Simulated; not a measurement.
# La2Ag (element-swapped structure): how the settings move a single-point run

How sensitive is a single-point run of La2Ag (element-swapped structure) to its settings? A reference run comes first, then four runs with altered input.

Method: reference: DFT PBE, plane waves, PAW, scalar-relativistic, no spin polarisation.

## Step 1: The structure to begin with

Symmetry: I4/mmm, No. 139, tetragonal system. The conventional cell has a = 3.765 Å, b = 3.765 Å, c = 12.810 Å, α = 90.00°, β = 90.00°, γ = 90.00°. Around Ag (site symmetry 4/mmm) lie 8 La at 3.44 Å and 4 Ag at 3.76 Å. Around La (site symmetry 4mm) lie 8 La at 3.36 to 3.76 Å and 4 Ag at 3.44 Å.

Coordinates:

```xyz
3
Lattice="0.0000 3.7650 0.0000 3.7650 0.0000 0.0000 1.8825 1.8825 -6.4048" Properties=species:S:1:pos:R:3 pbc="T T T"
Ag    0.0000    0.0000    0.0000
La    1.8825    1.8825   -2.1776
La    3.7650    3.7650   -4.2272
```

## Step 2: Baseline

Input file input.yaml:

```yaml
crystal:
  lattice:
    - [0.0, 3.764954, 0.0]
    - [3.764954, 0.0, 0.0]
    - [1.882477, 1.882477, -6.404822]
  atoms:
    - { symbol: Ag, position: [0.0, 0.0, 0.0] }
    - { symbol: La, position: [0.33, 0.33, 0.34] }
    - { symbol: La, position: [0.67, 0.67, 0.66] }
  symmetry: { tolerance: 0.0003 }
kpoints:
  mp_grid: { grid: [5, 5, 5], shift: [0, 0, 0] }
magnetization:
  spin_polarized: false
scf:
  occupations: { method: fermi_dirac }
hamiltonian:
  pseudopotentials: { kind: paw }
  xc: pbe
basis:
  ecutwfc: 420
output:
  forces: true
  stress: true
  eigenvalues: true
  write_density: true
  write_potential: true
  elf: true
  volumetric_format: npy
```

Run with:

```
dft run input.yaml --threads 1 --pin off --max-ram 2560MiB --backend cpu --events-out ev --progress --plain --runs-dir out
```

What it wrote, shortened:

```text
Warning: RAYON_NUM_THREADS=1 ignored (pool sized by the plan → 1); use --threads N
[...]
Pseudopotentials: kind: paw
Pseudopotential: Ag, paw, valence charge 19, recommended cutoff 420 eV (normal), Ag.paw
Pseudopotential: La, paw, valence charge 11, recommended cutoff 420 eV (normal), La.paw
Functional definition: PBE
[...]
Crystal: 3 atoms, lattice volume = 90.788 Å³
Basis set: ecut = 420 eV, 1785 PW (Γ), exchange–correlation on 54×54×96 points (8 copies of the dense FFT grid, shifted against one another)
Bands: 25, of which v1, the nominal top of the filled ones, is band 21 counted from 1 (20 counted from 0)
Symmetry: 16 space group operations
Space group: I4/mmm (ITA 139), of the structure as read, at distance tolerance 1.3e-3 Å
k-points: 18 of 125
[...]
SCF iter   1: F=—  HF=-20090.954785 eV  |F-HF|=—  |Δ(HF+E_count)|=         —  Δρ=5.96e-3  dr2=7.71e-2  ethr=1.77e-3  ⟨swp⟩=7.1  Hψ=2068  notcnv=0
[...]
SCF iter   8: F=-20090.947211 eV  HF=-20090.947211 eV  |F-HF|=8.22e-10  |Δ(HF+E_count)|=   2.52e-8  Δρ=2.46e-6  dr2=7.35e-9  ethr=2.44e-10  ⟨swp⟩=10.3  Hψ=3503  notcnv=0
[...]
SCF converged after 8 iterations
Free energy (F): -20090.947211 eV
[...]
E sigma→0 (E₀):  -20090.895516 eV
Entropy (-TS):   -0.103389 eV (-34.463 meV/atom)
Fermi energy:    12.222069 eV
[...]
--- Forces (eV/Å), atoms counted from 1 ---
  atom   1  Ag     0.00000000     0.00000000     0.00000000
  atom   2  La     0.00000000     0.00000000     1.29873571
  atom   3  La     0.00000000     0.00000000    -1.29873571
[...]
--- Stress (GPa, compression-positive) ---
        0.180014       0.000000       0.000000
        0.000000       0.180014       0.000000
        0.000000       0.000000      -2.316011
  P = ⅓ Tr σ = -0.6520 GPa (-6.520 kbar)
--- Band table (eV; the first three rows and the last of 18) ---
  k-point 0: bands = ["-79.7031", "-43.1703", "-43.1641", "-43.1641", "-20.7347", "-20.3000", "-4.8685", "-4.3248", "-4.3248", "-3.7789", "-3.5224", "-3.5224", "7.6365", "7.7392", "7.9206", "8.0358", "8.0358", "8.1635", "10.4002", "10.4229", "13.0130", "13.3325", "13.7376", "13.7376", "13.7695"]
[...]
```

It took 1.9 s on 1 thread of Intel Xeon 6975P-C (Granite Rapids), shared host; peak memory 0.46 GiB.

## Step 3: Changing settings: mp_grid.grid [6, 6, 6]

input.yaml: that of step 2 with these lines changed.

```diff
@@ -11,3 +11,3 @@
 kpoints:
-  mp_grid: { grid: [5, 5, 5], shift: [0, 0, 0] }
+  mp_grid: { grid: [6, 6, 6], shift: [0, 0, 0] }
 magnetization:
```

Run with:

```
dft run input.yaml --threads 1 --pin off --max-ram 2560MiB --backend cpu --events-out ev --progress --plain --runs-dir out
```

What it wrote, shortened:

```text
Warning: RAYON_NUM_THREADS=1 ignored (pool sized by the plan → 1); use --threads N
[...]
[... 4 set-up lines as earlier in the session ...]
[...]
Crystal: 3 atoms, lattice volume = 90.788 Å³
Basis set: ecut = 420 eV, 1785 PW (Γ), exchange–correlation on 54×54×96 points (8 copies of the dense FFT grid, shifted against one another)
Bands: 25, of which v1, the nominal top of the filled ones, is band 21 counted from 1 (20 counted from 0)
[... 2 set-up lines as earlier in the session ...]
k-points: 30 of 216
[...]
SCF iter   1: F=—  HF=-20090.918871 eV  |F-HF|=—  |Δ(HF+E_count)|=         —  Δρ=5.79e-3  dr2=7.33e-2  ethr=1.77e-3  ⟨swp⟩=6.8  Hψ=3320  notcnv=0
[...]
SCF iter   8: F=-20090.911124 eV  HF=-20090.911124 eV  |F-HF|=1.73e-8  |Δ(HF+E_count)|=   3.97e-8  Δρ=3.67e-6  dr2=3.34e-8  ethr=2.44e-10  ⟨swp⟩=11.0  Hψ=6059  notcnv=0
[...]
SCF converged after 8 iterations
Free energy (F): -20090.911124 eV
[...]
E sigma→0 (E₀):  -20090.854470 eV
Entropy (-TS):   -0.113309 eV (-37.770 meV/atom)
Fermi energy:    12.249933 eV
[...]
--- Forces (eV/Å), atoms counted from 1 ---
  atom   1  Ag     0.00000000     0.00000000     0.00000000
  atom   2  La     0.00000000     0.00000000     1.45186154
  atom   3  La     0.00000000     0.00000000    -1.45186154
[...]
--- Stress (GPa, compression-positive) ---
        0.147870       0.000000       0.000000
        0.000000       0.147870       0.000000
        0.000000       0.000000      -1.764991
  P = ⅓ Tr σ = -0.4898 GPa (-4.898 kbar)
--- Band table (eV; the first three rows and the last of 30) ---
[... band rows left out ...]
[...]
```

Run time: 2.9 s. Hardware: 1 thread of Intel Xeon 6975P-C (Granite Rapids), shared host; peak memory 0.47 GiB.

Changing the k-point mesh moves the energy by +12.0 meV/atom, and the largest force goes from 1.30 to 1.45 eV/Å. The energy is not variational in the mesh, so the sign tells nothing. Cost: 2.9 s against 1.9 s.

## Step 4: Changed: mp_grid.grid [2, 2, 2]

input.yaml: that of step 2 with these lines changed.

```diff
@@ -11,3 +11,3 @@
 kpoints:
-  mp_grid: { grid: [5, 5, 5], shift: [0, 0, 0] }
+  mp_grid: { grid: [2, 2, 2], shift: [0, 0, 0] }
 magnetization:
@@ -25,5 +25 @@
   eigenvalues: true
-  write_density: true
-  write_potential: true
-  elf: true
-  volumetric_format: npy
```

Run with:

```
dft run input.yaml --threads 1 --pin off --max-ram 2560MiB --backend cpu --events-out ev --progress --plain --runs-dir out
```

What it wrote, shortened:

```text
Warning: RAYON_NUM_THREADS=1 ignored (pool sized by the plan → 1); use --threads N
[...]
[... 4 set-up lines as earlier in the session ...]
[...]
Crystal: 3 atoms, lattice volume = 90.788 Å³
Basis set: ecut = 420 eV, 1785 PW (Γ), exchange–correlation on 54×54×96 points (8 copies of the dense FFT grid, shifted against one another)
Bands: 25, of which v1, the nominal top of the filled ones, is band 21 counted from 1 (20 counted from 0)
[... 2 set-up lines as earlier in the session ...]
k-points: 4 of 8
[...]
SCF iter   1: F=—  HF=-20092.145171 eV  |F-HF|=—  |Δ(HF+E_count)|=         —  Δρ=1.10e-2  dr2=3.46e-1  ethr=1.77e-3  ⟨swp⟩=6.8  Hψ=415  notcnv=0
[...]
SCF iter   7: F=-20092.089144 eV  HF=-20092.089144 eV  |F-HF|=2.42e-9  |Δ(HF+E_count)|=   1.87e-7  Δρ=8.97e-6  dr2=7.53e-8  ethr=2.44e-10  ⟨swp⟩=6.8  Hψ=581  notcnv=0
[...]
SCF converged after 7 iterations
Free energy (F): -20092.089144 eV
[...]
E sigma→0 (E₀):  -20092.042349 eV
Entropy (-TS):   -0.093590 eV (-31.197 meV/atom)
Fermi energy:    12.046416 eV
[...]
--- Forces (eV/Å), atoms counted from 1 ---
  atom   1  Ag     0.00000000     0.00000000     0.00000000
  atom   2  La     0.00000000     0.00000000     1.26133291
  atom   3  La     0.00000000     0.00000000    -1.26133291
[...]
--- Stress (GPa, compression-positive) ---
       -3.645692       0.000000       0.000000
        0.000000      -3.645692       0.000000
        0.000000       0.000000      -2.610319
  P = ⅓ Tr σ = -3.3006 GPa (-33.006 kbar)
--- Band table (eV) ---
  k-point 0: bands = ["-79.4847", "-42.9824", "-42.9391", "-42.9391", "-20.8968", "-20.4635", "-5.0046", "-4.4656", "-4.4656", "-3.9215", "-3.6635", "-3.6635", "7.8363", "7.8806", "7.9768", "8.2045", "8.2045", "8.3683", "10.2960", "10.3529", "12.9653", "13.2526", "13.5683", "13.5733", "13.5733"]
[...]
```

It took 0.65 s on 1 thread of Intel Xeon 6975P-C (Granite Rapids), shared host; peak memory 0.4 GiB.

Changing the k-point mesh moves the energy by -380.6 meV/atom, and the pressure goes from -0.7 to -3.3 GPa and the largest force goes from 1.30 to 1.26 eV/Å. Sampling errors of the energy have no fixed sign. These settings are too coarse to quote as the system's properties.

## Step 5: Changing settings: chi_scale 0.1, eigensolver.kind davidson, accuracy medium

input.yaml: that of step 2 with these lines changed.

```diff
@@ -16,2 +16,4 @@
   occupations: { method: fermi_dirac }
+  initial_density: { chi_scale: 0.1 }
+  eigensolver: { kind: davidson }
 hamiltonian:
@@ -29 +31,2 @@
   volumetric_format: npy
+accuracy: medium
```

Run with:

```
dft run input.yaml --threads 1 --pin off --max-ram 2560MiB --backend cpu --events-out ev --progress --plain --runs-dir out
```

What it wrote, shortened:

```text
Warning: RAYON_NUM_THREADS=1 ignored (pool sized by the plan → 1); use --threads N
[...]
[... 4 set-up lines as earlier in the session ...]
[...]
Crystal: 3 atoms, lattice volume = 90.788 Å³
Basis set: ecut = 420 eV, 1785 PW (Γ), exchange–correlation on 54×54×96 points (8 copies of the dense FFT grid, shifted against one another)
Bands: 25, of which v1, the nominal top of the filled ones, is band 21 counted from 1 (20 counted from 0)
[... 2 set-up lines as earlier in the session ...]
k-points: 18 of 125
[...]
SCF iter   1: F=—  HF=-20118.259201 eV  |F-HF|=—  |Δ(HF+E_count)|=         —  Δρ=5.86e-1  dr2=8.92e2  ethr=1.00e-1  ⟨swp⟩=3.4  Hψ=4443  notcnv=0
[...]
SCF iter  13: F=-20090.947211 eV  HF=-20090.947211 eV  |F-HF|=1.86e-9  |Δ(HF+E_count)|=   9.69e-8  Δρ=1.97e-6  dr2=2.80e-9  ethr=1.75e-9  ⟨swp⟩=4.3  Hψ=1285  notcnv=0
[...]
SCF converged after 13 iterations
Free energy (F): -20090.947211 eV
[...]
E sigma→0 (E₀):  -20090.895515 eV
Entropy (-TS):   -0.103391 eV (-34.464 meV/atom)
Fermi energy:    12.222060 eV
[...]
--- Forces (eV/Å), atoms counted from 1 ---
  atom   1  Ag     0.00000000     0.00000000     0.00000000
  atom   2  La     0.00000000     0.00000000     1.29871687
  atom   3  La     0.00000000     0.00000000    -1.29871687
[...]
--- Stress (GPa, compression-positive) ---
        0.180049       0.000000       0.000000
        0.000000       0.180049       0.000000
        0.000000       0.000000      -2.315939
  P = ⅓ Tr σ = -0.6519 GPa (-6.519 kbar)
--- Band table (eV; the first three rows and the last of 18) ---
[...]
```

Run time: 3.9 s. Hardware: 1 thread of Intel Xeon 6975P-C (Granite Rapids), shared host; peak memory 0.43 GiB.

With the changed start and solver the energy agrees within 0.5 meV/atom. Cost: 13 SCF cycles against 8, 3.9 s against 1.9 s.

## Step 6: Changed: symmetry.detect false, ecutwfc 300 eV, tolerance left out

input.yaml: that of step 2 with these lines changed.

```diff
@@ -9,3 +9,3 @@
     - { symbol: La, position: [0.67, 0.67, 0.66] }
-  symmetry: { tolerance: 0.0003 }
+  symmetry: { detect: false }
 kpoints:
@@ -20,3 +20,3 @@
 basis:
-  ecutwfc: 420
+  ecutwfc: "300 eV"
 output:
```

Run with:

```
dft run input.yaml --threads 1 --pin off --max-ram 2560MiB --backend cpu --events-out ev --progress --plain --runs-dir out
```

What it wrote, shortened:

```text
Warning: basis.ecutwfc = 300 eV is below the records' recommended 420 eV, and the density's cutoff is lower with it unless basis.ecutrho_ratio is high enough to keep the records' density cutoff: compare with a run at a higher cutoff
Warning: RAYON_NUM_THREADS=1 ignored (pool sized by the plan → 1); use --threads N
[...]
[... 4 set-up lines as earlier in the session ...]
[...]
Crystal: 3 atoms, lattice volume = 90.788 Å³
Basis set: ecut = 300 eV, 1071 PW (Γ), exchange–correlation on 48×48×80 points (8 copies of the dense FFT grid, shifted against one another)
Bands: 25, of which v1, the nominal top of the filled ones, is band 21 counted from 1 (20 counted from 0)
Symmetry: 1 space group operations
k-points: 63 of 125 (time reversal used)
[...]
SCF iter   1: F=—  HF=-20090.764877 eV  |F-HF|=—  |Δ(HF+E_count)|=         —  Δρ=6.88e-3  dr2=8.30e-2  ethr=1.77e-3  ⟨swp⟩=7.3  Hψ=6893  notcnv=0
[...]
SCF iter   8: F=-20090.757924 eV  HF=-20090.757924 eV  |F-HF|=4.80e-10  |Δ(HF+E_count)|=   2.03e-8  Δρ=2.51e-6  dr2=7.18e-9  ethr=2.44e-10  ⟨swp⟩=10.0  Hψ=11681  notcnv=0
[...]
SCF converged after 8 iterations
Free energy (F): -20090.757924 eV
[...]
E sigma→0 (E₀):  -20090.706352 eV
Entropy (-TS):   -0.103144 eV (-34.381 meV/atom)
Fermi energy:    12.221935 eV
[...]
--- Forces (eV/Å), atoms counted from 1 ---
  atom   1  Ag    -0.00000015     0.00000010     0.00000038
  atom   2  La     0.00000005     0.00000010     1.30274879
  atom   3  La    -0.00000012    -0.00000003    -1.30274813
[...]
--- Stress (GPa, compression-positive) ---
        0.183830       0.000000      -0.000000
        0.000000       0.183830      -0.000000
       -0.000000      -0.000000      -2.226661
  P = ⅓ Tr σ = -0.6197 GPa (-6.197 kbar)
--- Band table (eV; the first three rows and the last of 63) ---
  k-point 0: bands = ["-79.7800", "-43.2284", "-43.2219", "-43.2219", "-20.7448", "-20.3106", "-4.8732", "-4.3291", "-4.3291", "-3.7830", "-3.5269", "-3.5269", "7.6251", "7.7294", "7.9178", "8.0218", "8.0218", "8.1480", "10.3995", "10.4222", "13.0117", "13.3318", "13.7438", "13.7438", "13.7866"]
[...]
```

It took 5.7 s on 1 thread of Intel Xeon 6975P-C (Granite Rapids), shared host; peak memory 0.44 GiB.

Changing the use of symmetry and cutoff moves the energy by +63.1 meV/atom. The lower cutoff gives the higher energy: the smaller basis describes the state less well. The log warns that the cutoff is under what these potentials recommend, so the shift is basis error. Cost: 5.7 s against 1.9 s. The variant is not converged in its settings.

## Step 7: Side by side

```tsv
run	ending	energy change	pressure (GPa)	gap (eV)	force (eV/Å)	cycles	time
reference	converged	0	-0.7	0.00	1.30	8	1.9 s
1: mp_grid.grid [6, 6, 6]	converged	+12.0 meV/atom	-0.5	0.00	1.45	8	2.9 s
2: mp_grid.grid [2, 2, 2]	converged	-380.6 meV/atom	-3.3	0.00	1.26	7	0.65 s
3: chi_scale 0.1, eigensolver.kind davidson, accuracy medium	converged	0.0 meV/atom	-0.7	0.00	1.30	13	3.9 s
4: symmetry.detect false, ecutwfc 300 eV, tolerance left out	converged	+63.1 meV/atom	-0.6	0.00	1.30	8	5.7 s
```

Times don't compare one to one where runs were asked for different outputs or read a saved state (see the inputs); cycles may leave out searches for a lower state.

Residual by cycle in the longest SCF loop of each run; runs are numbered as in the table. The quantity is the density residual dr2, in eV.

```tsv
cycle	reference	run 1	run 2	run 3	run 4
1	0.0771	0.0733	0.346	892	0.083
2	0.0352	0.0412	0.0398	8.74	0.037
3	9.8e-4	0.00251	0.0052	3.85	0.00185
4	2.5e-4	3.2e-4	8.5e-4	1.74	3.2e-4
5	4.2e-5	9.7e-5	3.6e-5	0.617	3.6e-5
6	4.2e-6	1.1e-5	2.5e-6	0.205	2.6e-6
8	7.3e-9	3.3e-8	-	4.3e-4	7.2e-9
9	-	-	-	2.1e-4	-
10	-	-	-	6.0e-6	-
11	-	-	-	2.7e-6	-
12	-	-	-	7.2e-7	-
13	-	-	-	2.8e-9	-
```

Of the converged runs whose energies compare with the reference's, «mp_grid.grid [2, 2, 2]» moves the energy most (-380.6 meV/atom) and «chi_scale 0.1, eigensolver.kind davidson, accuracy medium» least (0.0 meV/atom). Run 4 ran under the cutoff that the potentials recommend, as the log warns, so basis error is mixed into its values.

The reference has limits of its own: it is run without spin, though an odd electron count or open d shells could carry moments; its mesh is coarse for a cell with so small a gap or none; the structure is made up and not relaxed.
